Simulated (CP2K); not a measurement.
**C2H10BNSi (SMILES CB(N)C[SiH3]): GFN1-xTB**

Aim: the vertical ionisation energy of C2H10BNSi at GFN1-xTB, from 2 runs. 

The calculation is run with CP2K 2026.2.

1 further run of the same task is left out (set aside as unsound or not needed).

**1. The structure to begin with**

The species is C2H10BNSi (15 atoms), meant as a singlet with charge 0. As SMILES, `CB(N)C[SiH3]`. Geometry: a rough force-field guess. This is one conformer, not always the lowest.

Bond lengths: C1–B2 1.529 Å, B2–N3 1.521 Å, B2–C4 1.636 Å, C4–Si5 1.837 Å, C1–H6 1.134 Å, C1–H7 1.155 Å, C1–H8 1.072 Å, N3–H9 1.073 Å, N3–H10 1.064 Å, C4–H11 1.176 Å, C4–H12 1.061 Å, Si5–H13 1.531 Å, Si5–H14 1.484 Å, Si5–H15 1.449 Å. Some angles: C1–B2–N3 118.4°, C1–B2–C4 122.2°, N3–B2–C4 119.3°, B2–C4–Si5 109.8°, B2–C1–H6 112.8°, B2–C1–H7 110.2°, B2–C1–H8 112.8°, B2–N3–H9 103.9°, B2–N3–H10 105.4°, B2–C4–H11 104.9°.

**2. Energy and gradient at GFN1-xTB**

Input file calc.inp:

```
&FORCE_EVAL
 METHOD QUICKSTEP
 &DFT
  ! Quickstep
  &QS
   METHOD XTB
   EPS_DEFAULT 1.0E-10
   &XTB
    GFN_TYPE 1
    CHECK_ATOMIC_CHARGES F
   &END XTB
  &END QS
  &POISSON
   PERIODIC NONE
   POISSON_SOLVER ANALYTIC
  &END POISSON
  ! self-consistent field
  &SCF
   SCF_GUESS ATOMIC
   EPS_SCF 1.0E-07
   MAX_SCF 30
   &OT
    MINIMIZER DIIS
    PRECONDITIONER FULL_ALL
   &END OT
   &OUTER_SCF
    EPS_SCF 1.0E-07
    MAX_SCF 8
   &END OUTER_SCF
  &END SCF
  ! extra output
  &PRINT
   &MOMENTS
    PERIODIC F
    REFERENCE COM
    MAX_MOMENT 1
   &END MOMENTS
   &MO_CUBES
    NLUMO 5
    NHOMO -1
    WRITE_CUBE F
   &END MO_CUBES
   &HIRSHFELD OFF
   &END HIRSHFELD
  &END PRINT
 &END DFT
 &SUBSYS
  &CELL
   ABC 12.1 12.1 12.5
   PERIODIC NONE
  &END CELL
  &COORD
   UNIT bohr
   C     -3.2697931    -0.1496663    -1.1115369
   B     -0.5155173    -1.0198852    -1.0886712
   N      0.5778782    -2.1584452    -3.4895683
   C      1.2355029    -0.8877933     1.4564119
   Si     1.7646263     2.4254635     2.3477957
   H     -4.1897118    -0.3573472    -3.0356560
   H     -3.3867672     1.9874250    -0.6876713
   H     -4.4021170    -1.0920727     0.2793015
   H      2.2786318    -1.0983088    -3.7998613
   H      1.2094247    -3.9963928    -2.9708384
   H      0.0166296    -1.8604354     3.0407583
   H      2.9606339    -1.8806554     1.2179285
   H     -0.7162062     3.8125225     2.8841000
   H      3.2985170     2.4874465     4.6948356
   H      3.0968832     3.6921469     0.3182299
  &END COORD
  &TOPOLOGY
   &CENTER_COORDINATES
   &END CENTER_COORDINATES
  &END TOPOLOGY
 &END SUBSYS
 &PRINT
  &FORCES ON
  &END FORCES
 &END PRINT
&END FORCE_EVAL
&GLOBAL
 PROJECT_NAME calc
 RUN_TYPE ENERGY_FORCE
 PRINT_LEVEL MEDIUM
&END GLOBAL
```

Command:

```bash
$ OMP_NUM_THREADS=1 cp2k.psmp -i calc.inp > calc.out 2>&1
```

The log of the run (excerpt; [...] marks lines left out):

```text
CP2K| version string:                                       CP2K version 2026.2
[...]
 GLOBAL| Method name                                                        CP2K
[...]
 GLOBAL| Run type                                                   ENERGY_FORCE
[...]
                             - Atoms:                                         15
[...]
                             - Spherical basis functions:                     45
[...]
 Number of electrons:                                                         30
[...]
     1 OT DIIS     0.15E+00    0.0     0.03977463       -16.0518071500 -1.61E+01
[...]
    11 OT DIIS     0.15E+00    0.0     0.00000006       -16.1071575777 -1.38E-12
  *** SCF run converged in    11 steps ***
[...]
 TB_DIPOLE| Moment [Debye]          0.24570904      -0.72168754       0.46396617
 TB_DIPOLE| Derivative [a.u.]       0.00000000       0.00000000       0.00000000
[...]
 ENERGY| Total FORCE_EVAL ( QS ) energy [hartree]            -16.107157577666413
 FORCES| Atomic forces [hartree/bohr]
 FORCES|   Atom     x               y               z               |f|
 FORCES|      1 -2.17738066E-02  4.13614469E-02 -2.57775238E-02   5.33792907E-02
 FORCES|      2  2.60497547E-02 -1.88155379E-02 -3.24523033E-03   3.22977663E-02
 FORCES|      3  3.89566617E-02  1.67900131E-03  2.72156338E-02   4.75513539E-02
 FORCES|      4 -5.56706931E-02 -1.63879444E-02  3.90038206E-03   5.81635949E-02
 FORCES|      5 -7.60081199E-03  2.82821964E-02  1.96707548E-02   3.52787977E-02
 FORCES|      6  9.97914483E-03 -9.34459085E-04  2.22734264E-02   2.44246201E-02
 FORCES|      7  1.82601541E-03 -2.99510965E-02 -2.92761022E-03   3.01491860E-02
 FORCES|      8 -7.19943095E-03 -4.06070801E-03  7.55911347E-03   1.12009532E-02
 FORCES|      9 -2.90289331E-02 -2.24307114E-02  8.62936231E-04   3.66955097E-02
 FORCES|     10 -9.02076040E-03  2.92696054E-02 -1.23417960E-02   3.30212636E-02
 FORCES|     11  2.20838712E-02  1.25320864E-02 -2.43061414E-02   3.51502356E-02
 FORCES|     12  1.64943579E-02 -1.57060239E-02 -1.50919574E-03   2.28258779E-02
 FORCES|     13  1.91497998E-02 -1.01115124E-02 -3.94231974E-03   2.20113471E-02
[...]
```

Wall time 0.48 s (1 thread of Arm Neoverse V1, shared host).

**3. The doublet cation, same level**

Input file job.inp:

```
&GLOBAL
   PROJECT_NAME job
   RUN_TYPE ENERGY_FORCE
   PRINT_LEVEL MEDIUM
&END GLOBAL

&FORCE_EVAL
   METHOD Quickstep
   &DFT
      CHARGE 1
      MULTIPLICITY 2
      SPIN_POLARIZED T
      &QS
         METHOD XTB
         EPS_DEFAULT 1.0E-10
         &XTB
            GFN_TYPE 1
            CHECK_ATOMIC_CHARGES F
         &END XTB
      &END QS
      &POISSON
         PERIODIC NONE
         POISSON_SOLVER ANALYTIC
      &END POISSON
      &SCF
         SCF_GUESS ATOMIC
         EPS_SCF 1.0E-07
         MAX_SCF 40
         &OT
            MINIMIZER CG
            PRECONDITIONER FULL_SINGLE_INVERSE
         &END OT
         &OUTER_SCF
            EPS_SCF 1.0E-07
            MAX_SCF 5
         &END OUTER_SCF
      &END SCF
      &PRINT
         &MOMENTS
            PERIODIC F
            REFERENCE COM
            MAX_MOMENT 1
         &END MOMENTS
         &MO_CUBES
            NLUMO 5
            NHOMO -1
            WRITE_CUBE F
         &END MO_CUBES
         &HIRSHFELD OFF
         &END HIRSHFELD
      &END PRINT
   &END DFT
   &SUBSYS
      &CELL
         ABC 12.1 12.1 12.5
         PERIODIC NONE
      &END CELL
      &COORD
         UNIT bohr
         C     -3.2697931    -0.1496663    -1.1115369
         B     -0.5155173    -1.0198852    -1.0886712
         N      0.5778782    -2.1584452    -3.4895683
         C      1.2355029    -0.8877933     1.4564119
         Si     1.7646263     2.4254635     2.3477957
         H     -4.1897118    -0.3573472    -3.0356560
         H     -3.3867672     1.9874250    -0.6876713
         H     -4.4021170    -1.0920727     0.2793015
         H      2.2786318    -1.0983088    -3.7998613
         H      1.2094247    -3.9963928    -2.9708384
         H      0.0166296    -1.8604354     3.0407583
         H      2.9606339    -1.8806554     1.2179285
         H     -0.7162062     3.8125225     2.8841000
         H      3.2985170     2.4874465     4.6948356
         H      3.0968832     3.6921469     0.3182299
      &END COORD
      &TOPOLOGY
         &CENTER_COORDINATES
         &END CENTER_COORDINATES
      &END TOPOLOGY
   &END SUBSYS
   &PRINT
      &FORCES ON
      &END FORCES
   &END PRINT
&END FORCE_EVAL
```

Command:

```bash
$ OMP_NUM_THREADS=1 cp2k.psmp -i job.inp > job.out 2>&1
```

The log of the run (excerpt; [...] marks lines left out):

```text
CP2K| version string:                                       CP2K version 2026.2
[...]
 GLOBAL| Method name                                                        CP2K
[...]
 GLOBAL| Run type                                                   ENERGY_FORCE
[...]
                             - Atoms:                                         15
[...]
                             - Spherical basis functions:                     45
[...]
 Number of electrons:                                                         15
[...]
     1 OT CG       0.80E-01    0.0     0.03152315       -15.4998696780 -1.55E+01
[...]
    29 OT CG       0.21E+00    0.0     0.00000010       -15.5924285729 -2.75E-12
  *** SCF run converged in    29 steps ***
[...]
 TB_DIPOLE| Moment [Debye]          0.98772345      -1.56185554      -0.00083086
 TB_DIPOLE| Derivative [a.u.]       0.00000000       0.00000000       0.00000000
[...]
 ENERGY| Total FORCE_EVAL ( QS ) energy [hartree]            -15.592428572872219
 FORCES| Atomic forces [hartree/bohr]
 FORCES|   Atom     x               y               z               |f|
 FORCES|      1 -1.54523523E-02  3.87247736E-02 -2.17857167E-02   4.70425417E-02
 FORCES|      2  2.66681449E-03 -1.03206317E-02 -1.99810025E-02   2.26465847E-02
 FORCES|      3  5.55099046E-02  4.68501406E-03  6.08234343E-02   8.24790218E-02
 FORCES|      4 -4.77844642E-02 -2.98016545E-02  4.08971689E-03   5.64643198E-02
 FORCES|      5 -1.17601692E-02  4.65708464E-02  1.42873571E-02   5.01126121E-02
 FORCES|      6  1.12136015E-02 -1.56708002E-03  2.23472216E-02   2.50519243E-02
 FORCES|      7  2.06636279E-03 -2.98873364E-02 -2.23640159E-03   3.00420410E-02
 FORCES|      8 -7.78264197E-03 -3.33972851E-03  7.69648649E-03   1.14437409E-02
 FORCES|      9 -3.01325007E-02 -2.09260041E-02 -8.56692977E-03   3.76730345E-02
 FORCES|     10 -1.33184836E-02  2.36517660E-02 -2.11032674E-02   3.43822038E-02
 FORCES|     11  2.15401352E-02  1.15775352E-02 -2.54844947E-02   3.53196293E-02
 FORCES|     12  1.73000875E-02 -1.59115926E-02 -4.60896607E-04   2.35092372E-02
 FORCES|     13  1.74404677E-02 -1.04939904E-02 -3.50489476E-03   2.06537656E-02
[...]
```

Wall time 1.1 s (1 thread of Arm Neoverse V1, shared host).

**4. What came out**

At GFN1-xTB:

```
                                                    quantity          value
                             singlet C2H10BNSi: total energy   -16.10716 Eh
singlet C2H10BNSi: dipole moment (from atomic charges alone)         0.89 D
                              singlet C2H10BNSi: HOMO energy      -10.85 eV
                        singlet C2H10BNSi: dispersion energy  -14.23 kJ/mol
                 singlet C2H10BNSi: largest force on an atom     2.991 eV/Å
                                doublet cation: total energy   -15.59243 Eh
          doublet cation: HOMO energy (highest over α and β)      -16.87 eV
                           doublet cation: dispersion energy  -14.23 kJ/mol
                    doublet cation: largest force on an atom     4.241 eV/Å
          vertical ionisation energy (to the doublet cation)      14.006 eV
```

**Reading.** Removing an electron at fixed nuclei costs 14.01 eV (1351 kJ/mol). The largest force (singlet C2H10BNSi) is 2.99 eV/Å: the shape isn't a stationary point for this species at this level. No empirical shift is applied, and without it xTB methods put this difference several eV too high. The dipole (singlet C2H10BNSi) comes from point charges on the atoms alone, without atomic dipoles, so it is partial.
